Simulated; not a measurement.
# 6 CH3Cl in a periodic box: molecular dynamics

Purpose: to see how the packed molecules move, order and perhaps react. The start is relaxed first. Runs: 210 steps of 0.5 fs under a Langevin thermostat at 700 K; 340 steps of 0.75 fs at constant energy, with velocities drawn for 700 K. The molecules were packed at random to 0.911 g/cm³.

All numbers below are computed with an electronic-structure code (DFT PBE+D3(BJ), plane waves, PAW, scalar-relativistic, no spin polarisation).

### Step 1. The starting structure

The cell holds 30 atoms (C6H18Cl6): a = 8.203 Å, b = 8.203 Å, c = 8.203 Å, α = 90.00°, β = 90.00°, γ = 90.00°.

Structure file:

```xyz
30
Lattice="8.2031 0.0000 0.0000 0.0000 8.2031 0.0000 0.0000 0.0000 8.2031" Properties=species:S:1:pos:R:3 pbc="T T T"
C     0.5125    4.4318    3.0587
Cl    0.5193    4.4372    4.8360
H     0.5497    5.4594    2.7026
H     1.3826    3.8831    2.7041
H    -0.3989    3.9499    2.7107
C     5.9936    6.1391    3.3437
Cl    6.8881    7.5844    2.8241
H     6.6257    5.2643    3.2056
H     5.7299    6.2460    4.3940
H     5.0924    6.0463    2.7411
C     4.0367    0.7636    5.8171
Cl    4.0100    0.6962    7.5930
H     4.0126    1.8052    5.5031
H     4.9476    0.2878    5.4596
H     3.1657    0.2380    5.4309
C     3.7344    5.6667    7.4560
Cl    3.5336    4.0833    6.6740
H     2.8646    5.8654    8.0790
H     4.6339    5.6465    8.0679
H     3.8242    6.4312    6.6870
C     6.0964    2.4855    1.6577
Cl    4.9926    1.9532    2.9451
H     7.0564    1.9905    1.7889
H     5.6685    2.2189    0.6934
H     6.2216    3.5644    1.7241
C     7.8812    0.8900    6.1514
Cl    8.7422   -0.3944    7.0276
H     8.5848    1.6831    5.9068
H     7.4584    0.4730    5.2396
H     7.0874    1.2791    6.7859
```

### Step 2. Relaxing the start

input.yaml reads:

```yaml
crystal:
  lattice:
    - [8.203132, 0.0, 0.0]
    - [0.0, 8.203132, 0.0]
    - [0.0, 0.0, 8.203132]
  atoms:
    - { symbol: C, position: [0.0624726, 0.540261, 0.3728672] }
    - { symbol: Cl, position: [0.0633001, 0.5409096, 0.5895307] }
    - { symbol: H, position: [0.0670107, 0.6655221, 0.3294554] }
    - { symbol: H, position: [0.1685477, 0.4733637, 0.3296428] }
    - { symbol: H, position: [-0.0486333, 0.4815109, 0.3304479] }
    - { symbol: C, position: [0.730648, 0.7483903, 0.4076134] }
    - { symbol: Cl, position: [0.8396906, 0.9245754, 0.3442676] }
    - { symbol: H, position: [0.8077054, 0.6417408, 0.3907736] }
    - { symbol: H, position: [0.6985058, 0.7614137, 0.5356477] }
    - { symbol: H, position: [0.6207815, 0.7370716, 0.3341508] }
    - { symbol: C, position: [0.4920912, 0.0930856, 0.7091345] }
    - { symbol: Cl, position: [0.4888349, 0.084866, 0.92562] }
    - { symbol: H, position: [0.4891595, 0.220057, 0.6708563] }
    - { symbol: H, position: [0.603138, 0.035083, 0.6655476] }
    - { symbol: H, position: [0.3859157, 0.029013, 0.6620497] }
    - { symbol: C, position: [0.4552373, 0.690792, 0.9089236] }
    - { symbol: Cl, position: [0.4307566, 0.4977691, 0.8135977] }
    - { symbol: H, position: [0.3492114, 0.715024, 0.9848634] }
    - { symbol: H, position: [0.5648975, 0.6883341, 0.9835166] }
    - { symbol: H, position: [0.466185, 0.7839921, 0.8151717] }
    - { symbol: C, position: [0.7431745, 0.3029992, 0.2020871] }
    - { symbol: Cl, position: [0.608623, 0.2381006, 0.3590209] }
    - { symbol: H, position: [0.8602098, 0.2426457, 0.2180789] }
    - { symbol: H, position: [0.69102, 0.2704908, 0.0845344] }
    - { symbol: H, position: [0.7584395, 0.4345179, 0.2101702] }
    - { symbol: C, position: [0.9607494, 0.1084986, 0.7498817] }
    - { symbol: Cl, position: [1.0657096, -0.0480837, 0.856697] }
    - { symbol: H, position: [1.0465301, 0.2051836, 0.7200623] }
    - { symbol: H, position: [0.9092155, 0.0576563, 0.6387294] }
    - { symbol: H, position: [0.8639829, 0.1559241, 0.8272288] }
basis:
  ecutwfc: 420.0
kpoints:
  mp_grid: { grid: [1, 1, 1] }
hamiltonian:
  xc: pbe
  dispersion: d3bj
scf:
  occupations: { method: fermi_dirac, width: 0.05 }
  lower_state_search: "off"
relax:
  f_tol: 0.3
  max_steps: 15
  adjacent_minimum: "off"
output:
  write_density: true
  write_potential: true
  elf: true
  volumetric_format: npy
```

On the command line:

```sh
$ dft run input.yaml --threads 1 --pin off --max-ram 3072MiB --backend cpu --events-out ev --progress --plain --runs-dir out
```

Output, shortened:

```text
Warning: RAYON_NUM_THREADS=1 ignored (pool sized by the plan → 1); use --threads N
[...]
Pseudopotentials: kind: paw
Pseudopotential: C, paw, valence charge 4, recommended cutoff 420 eV (normal), C.paw
Pseudopotential: Cl, paw, valence charge 7, recommended cutoff 420 eV (normal), Cl.paw
Pseudopotential: H, paw, valence charge 1, recommended cutoff 420 eV (normal), H.paw
Functional definition: PBE
[...]
Crystal: 30 atoms, lattice volume = 552.000 Å³
Basis set: ecut = 420 eV, 10827 PW (Γ), exchange–correlation on 120×120×120 points (8 copies of the dense FFT grid, shifted against one another)
Bands: 72, of which v1, the nominal top of the filled ones, is band 42 counted from 1 (41 counted from 0)
Symmetry: 1 space group operations
Space group: P1 (ITA 1), of the structure as read, at distance tolerance 8.2e-5 Å
k-points: 1
[...]
SCF iter   1: F=—  HF=-8276.587971 eV  |F-HF|=—  |Δ(HF+E_count)|=         —  Δρ=1.97e-3  dr2=4.20e-2  ethr=1.77e-3  ⟨swp⟩=6.0  Hψ=339  notcnv=0  defer=9
[...]
relax step   1: F+E_penalty+E_count = -8276.58587676 eV  Δ(F+E_penalty+E_count) = +0.000e0 eV  max|allowed force component| = 3.573e-1 eV/Å  Δτ_max = 0.0000 Å  (6 SCF iters, dr2 threshold 1.00e-4 eV, accepted)
[...]
relax step   2: F+E_penalty+E_count = -8276.79283014 eV  Δ(F+E_penalty+E_count) = -2.070e-1 eV  max|allowed force component| = 1.394e-1 eV/Å  Δτ_max = 0.1949 Å  (8 SCF iters, accepted)
NSCF: frozen V_eff on 1 k-points
[...]
```

### Step 3. More of the same log: start relaxed

Output, continued, shortened:

```text
WARN: The input density's exchange-correlation potential varies sharply where the density is thin. Do not read a vacuum level from v_tot or v_xc, or from such a field of the output density. On a cell that repeats whose density bears no net charge and no dipole along the vacuum's axis use [...]
SCF converged after 8 iterations
Free energy (F): -8276.792830 eV
[...]
E sigma→0 (E₀):  -8276.792830 eV
Fermi energy:    -0.117445 eV
[...]
--- Forces (eV/Å), atoms counted from 1 ---
  atom   1  C      0.10601967    -0.01765484    -0.13160654
  atom   2  Cl     0.01329861     0.00235915     0.10918429
  atom   3  H      0.04161492     0.01376120     0.00845553
  atom   4  H      0.13940047    -0.04255221     0.03430030
  atom   5  H      0.07576931    -0.06128437    -0.02022377
  atom   6  C     -0.02499994    -0.03801305    -0.04421366
  atom   7  Cl    -0.07145326    -0.06703128    -0.00792804
  atom   8  H     -0.13667408    -0.02343052     0.07299514
[...]
--- Band table (eV) ---
[...]
    - { symbol: H, position: [0.34931871351958027, 0.7146061839405552, 0.9852326668864106] }
    - { symbol: H, position: [0.5668512268738346, 0.6917450678217176, 0.9849074458978105] }
    - { symbol: H, position: [0.4654019537440183, 0.7803894382473341, 0.8133532964892247] }
    - { symbol: C, position: [0.7392662805071339, 0.3053657624714305, 0.19869724925170126] }
    - { symbol: Cl, position: [0.5954424668369255, 0.2574593996577466, 0.3550546437386787] }
    - { symbol: H, position: [0.8540483793725279, 0.24094716184574683, 0.22177984119588362] }
    - { symbol: H, position: [0.6885176468124217, 0.26891842220553175, 0.08121217866235443] }
    - { symbol: H, position: [0.7580000615166121, 0.4371882377786394, 0.20132346899661044] }
    - { symbol: C, position: [0.9600307514905668, 0.10923994854150493, 0.7501857129363513] }
    - { symbol: Cl, position: [1.0643993137963614, -0.04903397669585399, 0.8562535894208299] }
    - { symbol: H, position: [1.04618035183837, 0.206791153029818, 0.7222432216805902] }
    - { symbol: H, position: [0.9100726887773984, 0.0587068972280155, 0.6375649724784734] }
    - { symbol: H, position: [0.8621338945457498, 0.15521350469914966, 0.827918132066151] }
```

It took 16 s on 1 thread of Intel Xeon Platinum 8259CL at 2.50GHz (Skylake/Cascade Lake), shared host; peak memory 0.57 GiB.

The steps of the relaxation:

```tsv
step	energy from step 1 (eV/cell)	largest force component (eV/Å)
1	0.0000	0.3573
2	-0.2070	0.1394
```

Step 1 is the start.

The atom that moved most is Cl22, by 0.19 Å.

### Step 4. Run 1

210 steps of 0.5 fs under a Langevin thermostat at 700 K, from the relaxed start.

input.yaml reads:

```yaml
crystal:
  lattice:
    - [8.203132, 0.0, 0.0]
    - [0.0, 8.203132, 0.0]
    - [0.0, 0.0, 8.203132]
  atoms:
    - { symbol: C, position: [0.07189945, 0.53819407, 0.37253348] }
    - { symbol: Cl, position: [0.06559749, 0.54038604, 0.58962188] }
    - { symbol: H, position: [0.07325186, 0.66406108, 0.32870311] }
    - { symbol: H, position: [0.18013978, 0.47254786, 0.33186217] }
    - { symbol: H, position: [-0.03682024, 0.4757252, 0.32864737] }
    - { symbol: C, position: [0.72453814, 0.74834412, 0.40868782] }
    - { symbol: Cl, position: [0.85346826, 0.9100473, 0.33839169] }
    - { symbol: H, position: [0.79368023, 0.63565026, 0.39553548] }
    - { symbol: H, position: [0.69439735, 0.76715682, 0.53699209] }
    - { symbol: H, position: [0.61426419, 0.74422466, 0.33406768] }
    - { symbol: C, position: [0.49109914, 0.09237285, 0.7096254] }
    - { symbol: Cl, position: [0.48990759, 0.09278939, 0.92694721] }
    - { symbol: H, position: [0.48903717, 0.2187296, 0.6682767] }
    - { symbol: H, position: [0.60236151, 0.03316646, 0.66687781] }
    - { symbol: H, position: [0.38327768, 0.02733543, 0.66588362] }
    - { symbol: C, position: [0.4565492, 0.68986025, 0.91036067] }
    - { symbol: Cl, position: [0.43679796, 0.49257949, 0.8214283] }
    - { symbol: H, position: [0.34931871, 0.71460618, 0.98523267] }
    - { symbol: H, position: [0.56685123, 0.69174507, 0.98490745] }
    - { symbol: H, position: [0.46540195, 0.78038944, 0.8133533] }
    - { symbol: C, position: [0.73926628, 0.30536576, 0.19869725] }
    - { symbol: Cl, position: [0.59544247, 0.2574594, 0.35505464] }
    - { symbol: H, position: [0.85404838, 0.24094716, 0.22177984] }
    - { symbol: H, position: [0.68851765, 0.26891842, 0.08121218] }
    - { symbol: H, position: [0.75800006, 0.43718824, 0.20132347] }
    - { symbol: C, position: [0.96003075, 0.10923995, 0.75018571] }
    - { symbol: Cl, position: [1.06439931, -0.04903398, 0.85625359] }
    - { symbol: H, position: [1.04618035, 0.20679115, 0.72224322] }
    - { symbol: H, position: [0.91007269, 0.0587069, 0.63756497] }
    - { symbol: H, position: [0.86213389, 0.1552135, 0.82791813] }
basis:
  ecutwfc: 420.0
kpoints:
  mp_grid: { grid: [1, 1, 1] }
hamiltonian:
  xc: pbe
  dispersion: d3bj
scf:
  occupations: { method: fermi_dirac, width: 0.05 }
  lower_state_search: "off"
md:
  timestep: 0.5
  n_steps: 210
  ensemble: nvt_langevin
  temperature: 700.0
  initial_velocities: maxwell_boltzmann
  seed: 196020
  friction: 0.02
```

On the command line:

```sh
$ dft run input.yaml --threads 1 --pin off --max-ram 3072MiB --backend cpu --events-out ev --progress --plain --runs-dir out
```

Output, shortened:

```text
Warning: md: disabling space-group detection — thermal motion breaks the input geometry's symmetry, so no spatial operation reduces the k-mesh or symmetrises the density; time reversal is kept, so that k and −k are solved as one point where they differ and the mesh holds both, and exact [...]
Warning: RAYON_NUM_THREADS=1 ignored (pool sized by the plan → 1); use --threads N
[...]
[... 5 set-up lines as earlier in the session ...]
[...]
Crystal: 30 atoms, lattice volume = 552.000 Å³
Basis set: ecut = 420 eV, 10827 PW (Γ), exchange–correlation on 120×120×120 points (8 copies of the dense FFT grid, shifted against one another)
Bands: 72, of which v1, the nominal top of the filled ones, is band 42 counted from 1 (41 counted from 0)
[... 1 set-up line as earlier in the session ...]
k-points: 1
[...]
SCF iter   1: F=—  HF=-8276.795307 eV  |F-HF|=—  |Δ(HF+E_count)|=         —  Δρ=1.90e-3  dr2=4.03e-2  ethr=1.77e-3  ⟨swp⟩=7.0  Hψ=362  notcnv=0  defer=8
[...]
md step     0: t =     0.00 fs  T =   676.7 K  F+E_penalty+E_count = -8276.79283018 eV  E_kin = 2.623978 eV  (8 SCF iters)
[...]
md step     6: t =     3.00 fs  T =   505.4 K  F+E_penalty+E_count = -8275.93043068 eV  E_kin = 1.959828 eV  (6 SCF iters)
md step     7: t =     3.50 fs  T =   521.2 K  F+E_penalty+E_count = -8275.90026806 eV  E_kin = 2.021103 eV  (6 SCF iters)
```

### Step 5. More of the same log: dynamics from the start

The log, continued, shortened:

```text
md step     8: t =     4.00 fs  T =   554.4 K  F+E_penalty+E_count = -8275.90544905 eV  E_kin = 2.150038 eV  (5 SCF iters)
[...]
md step    25: t =    12.50 fs  T =   477.1 K  F+E_penalty+E_count = -8275.58911932 eV  E_kin = 1.850058 eV  (5 SCF iters)
[...]
md step    42: t =    21.00 fs  T =   536.6 K  F+E_penalty+E_count = -8275.58889824 eV  E_kin = 2.080755 eV  (5 SCF iters)
[...]
md step    59: t =    29.50 fs  T =   503.8 K  F+E_penalty+E_count = -8275.11515051 eV  E_kin = 1.953591 eV  (6 SCF iters)
[...]
md step    76: t =    38.00 fs  T =   598.4 K  F+E_penalty+E_count = -8275.09975887 eV  E_kin = 2.320565 eV  (6 SCF iters)
[...]
md step   210: t =   105.00 fs  T =   554.9 K  F+E_penalty+E_count = -8274.73793821 eV  E_kin = 2.151766 eV  (7 SCF iters)
SCF converged after 7 iterations
Free energy (F): -8274.737938 eV
[...]
E sigma→0 (E₀):  -8274.737938 eV
Fermi energy:    -0.023868 eV
[...]
--- Forces (eV/Å), atoms counted from 1 ---
  atom   1  C     -0.79253226    -1.00837140     1.03233689
  atom   2  Cl    -0.39722229     0.01818374     0.48353664
  atom   3  H     -0.55546971    -0.23555155    -0.65465675
  atom   4  H     -0.10196518    -0.34984089    -0.81115407
  atom   5  H      1.80618423     1.40843323    -0.13372473
  atom   6  C      2.89692280    -0.23091578     1.44939921
  atom   7  Cl    -0.34813860    -0.32181040    -0.28664720
  atom   8  H     -1.26950925    -0.41564644    -1.20456684
[...]
--- MD trajectory: 210 steps, t = 0.0 → 105.0 fs ---
  final state: T = 554.9 K   F+E_penalty+E_count = -8274.73793821 eV   E_kin = 2.151766 eV
```

Run time: 11 min. Hardware: 1 thread of Intel Xeon Platinum 8259CL at 2.50GHz (Skylake/Cascade Lake), shared host; peak memory 0.58 GiB.

### Step 6. The trajectory

One step in 11; energies are changes from step 0; msd is the mean square displacement from the start, the centre of mass held:

```tsv
time (fs)	T (K)	potential energy change (meV/atom)	msd H (Å²)	msd C (Å²)	msd Cl (Å²)
0.0	677	0.0	0.000	0.000	0.000
5.5	510	34.8	0.019	0.005	0.002
11.0	518	36.6	0.041	0.012	0.006
16.5	564	36.7	0.083	0.021	0.010
22.0	536	40.7	0.131	0.033	0.014
27.5	600	46.2	0.174	0.054	0.019
33.0	670	39.7	0.220	0.075	0.026
38.5	587	62.7	0.282	0.097	0.035
44.0	610	52.8	0.362	0.107	0.046
49.5	629	44.2	0.439	0.115	0.058
55.0	587	42.7	0.551	0.113	0.071
60.5	563	45.0	0.643	0.120	0.085
66.0	643	40.7	0.742	0.128	0.096
71.5	656	47.3	0.828	0.154	0.107
77.0	567	55.1	0.925	0.170	0.121
82.5	588	48.3	0.973	0.190	0.141
88.0	560	51.3	1.039	0.203	0.159
93.5	495	73.3	1.051	0.214	0.179
99.0	746	57.8	1.124	0.207	0.206
104.5	610	62.8	1.203	0.221	0.236
105.0	555	68.5	1.209	0.223	0.239
```

time (fs), T (K) and a bar:
```
      0.0        677 #####################
      4.5        566 ###########
      9.0        437 
     13.5        517 #######
     18.5        479 ####
     23.0        504 ######
     27.5        600 ##############
     32.0        693 ######################
     36.5        678 #####################
     41.0        531 ########
     45.5        555 ##########
     50.0        616 ################
     55.0        587 #############
     59.5        617 ################
     64.0        591 #############
     68.5        663 ####################
     73.0        541 #########
     77.5        573 ############
     82.0        593 ##############
     86.5        623 ################
     91.5        574 ############
     96.0        658 ###################
    100.5        780 ##############################
    105.0        555 ##########
```

Pair distribution over the second half of the run:

```tsv
r (Å)	g H–H	g C–H	g Cl–H
0.68	0.00	0.00	0.00
0.84	0.00	0.00	0.00
1.00	0.00	15.07	0.00
1.16	0.00	22.60	0.00
1.32	0.00	0.24	0.00
1.48	0.02	0.00	0.00
1.64	2.06	0.00	0.00
1.80	6.14	0.00	0.00
1.96	2.14	0.00	0.00
2.12	0.32	0.00	0.33
2.28	0.29	0.00	3.10
2.44	0.28	0.00	3.81
2.60	0.46	0.13	0.84
2.76	0.61	0.50	0.87
2.92	0.79	0.64	0.94
3.08	0.76	0.77	0.62
3.24	0.75	0.56	0.61
3.40	0.69	0.56	0.72
3.56	0.70	0.76	0.76
3.72	0.83	0.93	0.99
3.88	0.84	1.01	1.33
4.04	0.80	1.20	1.02
```

First peaks of g(r) (not always the tallest), and, where a minimum follows, the mean number of second-named atoms round a first-named one up to the next minimum:

```tsv
pair	peak (Å)	height	minimum (Å)	neighbours
H–H	1.80	6.1	2.20	2.2
C–H	1.08	30.9	1.40	3.0
Cl–H	2.36	4.3	2.68	3.1
```

### Step 7. Positions and forces

Positions (Å) and forces (eV/Å):

```xyz
30
Lattice="8.203 0.000 0.000 0.000 8.203 0.000 0.000 0.000 8.203" Properties=species:S:1:pos:R:3:forces:R:3 pbc="T T T" time_fs=35.0 T=589 dE=1.5272
C     0.757    4.626    3.266    3.290   -0.704    0.175
Cl    0.573    4.422    5.024   -0.145    0.018    0.042
H     1.189    5.637    3.057   -0.397   -0.858    0.032
H     1.406    3.767    2.872   -0.292    1.248    0.592
H    -0.151    4.444    2.817   -2.161    0.064   -1.054
C     5.978    6.000    3.347   -1.272    0.861    0.628
Cl    6.975    7.350    2.657   -0.222   -0.483    0.341
H     6.615    5.175    3.610    0.327   -0.165    0.428
H     5.340    6.320    4.262    1.083   -0.256   -1.466
H     5.338    5.676    2.524   -0.280    0.103    0.094
C     3.965    0.837    5.979    1.223    2.318    1.995
Cl    3.941    0.775    7.784   -0.201   -0.067   -0.251
H     4.409    1.808    5.768   -0.411    0.359   -0.244
H     4.670    0.183    5.625    1.635   -2.268   -0.790
H     3.033    0.704    5.565   -2.314   -0.297   -0.768
C     3.508    5.848    7.713   -5.074   -2.028   -1.468
Cl    3.439    4.164    6.785    0.268    1.128    0.964
H     2.811    5.724    8.595    0.983    0.268   -0.810
H     4.477    6.000    7.864    4.140    0.635    1.118
H     3.114    6.547    6.964   -0.084   -0.144    0.355
C     6.166    2.646    1.450   -2.301   -0.883    0.003
Cl    5.009    1.941    2.912    1.271    0.689   -1.778
H     7.160    2.236    1.524    0.235   -0.456    0.201
H     5.642    2.487    0.450    0.532   -0.251    1.367
H     6.110    3.677    1.691    0.216    1.080    0.234
C     7.900    0.804    5.855   -1.416   -1.475    0.396
Cl    8.652   -0.454    7.033   -0.793    0.689   -0.820
H     8.590    1.607    5.936    0.327    1.068   -0.054
H     7.880    0.362    4.829    0.083    0.171    0.746
H     6.820    1.062    6.176    1.753   -0.365   -0.207
30
Lattice="8.203 0.000 0.000 0.000 8.203 0.000 0.000 0.000 8.203" Properties=species:S:1:pos:R:3:forces:R:3 pbc="T T T" time_fs=70.0 T=708 dE=1.3027
C     0.969    4.528    3.406   -0.603   -0.788   -0.655
Cl    0.610    4.460    5.196    0.188    0.231   -1.209
H     1.438    5.441    3.017    0.197    0.094    0.787
H     1.546    3.635    3.075   -0.116    0.453    0.541
H     0.001    4.481    2.873    0.211   -0.078    0.335
C     5.948    6.017    3.345   -1.087   -0.713   -1.000
Cl    6.939    7.253    2.548   -0.014    0.130   -0.314
H     6.340    5.907    4.315    0.446   -0.106    1.575
H     4.827    6.241    3.426    1.453   -0.105   -0.524
H     6.194    5.060    2.815   -0.736    0.683    0.309
C     3.874    0.825    5.989   -1.200   -0.140    0.544
Cl    3.804    0.851    7.767    0.210    0.190    0.498
H     4.313    1.739    5.626    0.469    0.203   -0.226
H     4.346   -0.100    5.728    0.704   -0.413   -0.472
H     2.830    0.758    5.690   -0.148    0.098   -0.321
C     3.417    5.619    8.085   -0.011   -2.483   -0.946
Cl    3.465    4.198    6.773    0.594    1.679    1.750
H     2.882    5.245    8.914   -1.061   -0.823    0.836
H     4.310    5.982    8.503    2.041    0.018   -0.223
H     2.909    6.400    7.644   -1.249    1.649   -1.254
C     6.176    2.613    1.597   -1.816    1.738   -0.181
Cl    5.272    1.823    2.828   -1.586   -1.162    1.754
H     7.168    2.491    1.924    1.628    0.405   -0.220
H     5.904    2.160    0.662    0.240   -0.244   -0.742
H     5.697    3.636    1.665    1.333   -0.580   -0.630
C     8.054    0.722    5.964    0.636   -0.406   -0.656
Cl    8.552   -0.565    7.092   -0.179   -0.472    0.454
H     8.524    1.630    6.396   -0.706   -0.086   -0.607
H     8.530    0.403    5.003   -0.340    0.644    0.442
H     6.957    0.695    5.819    0.502    0.383    0.356
30
Lattice="8.203 0.000 0.000 0.000 8.203 0.000 0.000 0.000 8.203" Properties=species:S:1:pos:R:3:forces:R:3 pbc="T T T" time_fs=105.0 T=555 dE=2.0549
C     0.909    4.623    3.556   -0.792   -1.008    1.032
Cl    0.676    4.557    5.348   -0.397    0.018    0.483
H     0.985    5.695    3.356   -0.555   -0.236   -0.655
H     1.901    4.174    3.495   -0.102   -0.350   -0.811
H     0.010    3.980    3.193    1.806    1.408   -0.134
C     5.867    6.062    3.537    2.897   -0.231    1.449
Cl    6.875    7.088    2.439   -0.348   -0.322   -0.287
H     6.388    6.244    4.554   -1.270   -0.416   -1.205
H     4.839    6.326    3.504   -0.932    0.378   -0.069
H     6.063    5.010    3.255   -0.342    0.357    0.098
C     3.596    0.990    5.970   -1.503    1.681   -0.233
Cl    3.735    0.886    7.761   -0.183   -0.004   -0.289
H     4.273    1.793    5.640   -0.091   -0.206    0.072
H     3.917    0.054    5.560   -0.032   -0.705   -0.330
H     2.516    1.313    5.635    1.933   -0.819    0.778
C     3.207    5.456    8.207    2.271    4.934   -2.567
Cl    3.621    4.331    6.958    0.043   -0.402   -0.998
H     2.812    4.943    8.939   -1.554   -2.847    4.353
H     4.165    6.029    8.442   -1.103   -0.769    0.225
H     2.443    6.277    8.034    0.633   -0.867   -0.912
C     6.136    2.652    1.549    1.557    1.521   -1.227
Cl    5.513    1.793    2.912   -0.443   -0.993    0.700
H     7.128    3.073    1.813    0.132   -0.761   -0.112
H     6.227    2.188    0.497   -0.702    0.269    1.749
H     5.587    3.583    1.623   -0.690    0.263   -1.097
C     8.115    0.814    6.233    4.885    0.914    3.264
Cl    8.407   -0.661    7.238   -1.028    0.002   -0.224
H     8.576    1.634    6.940   -0.983   -1.057   -1.470
H     8.820    0.677    5.443    0.302    0.090   -0.893
H     7.217    1.123    5.883   -3.406    0.156   -0.694
```

On run 1: Against a set 700 K the second half averages 611 K with a spread of 82 K (in equilibrium 30 atoms would scatter by about 104 K, over a far longer run). Over the second half H atoms stand 0.9 Å (root mean square) from where they began, and the farthest move is 1.8 Å.

(Part 1 of 2 ends here.)
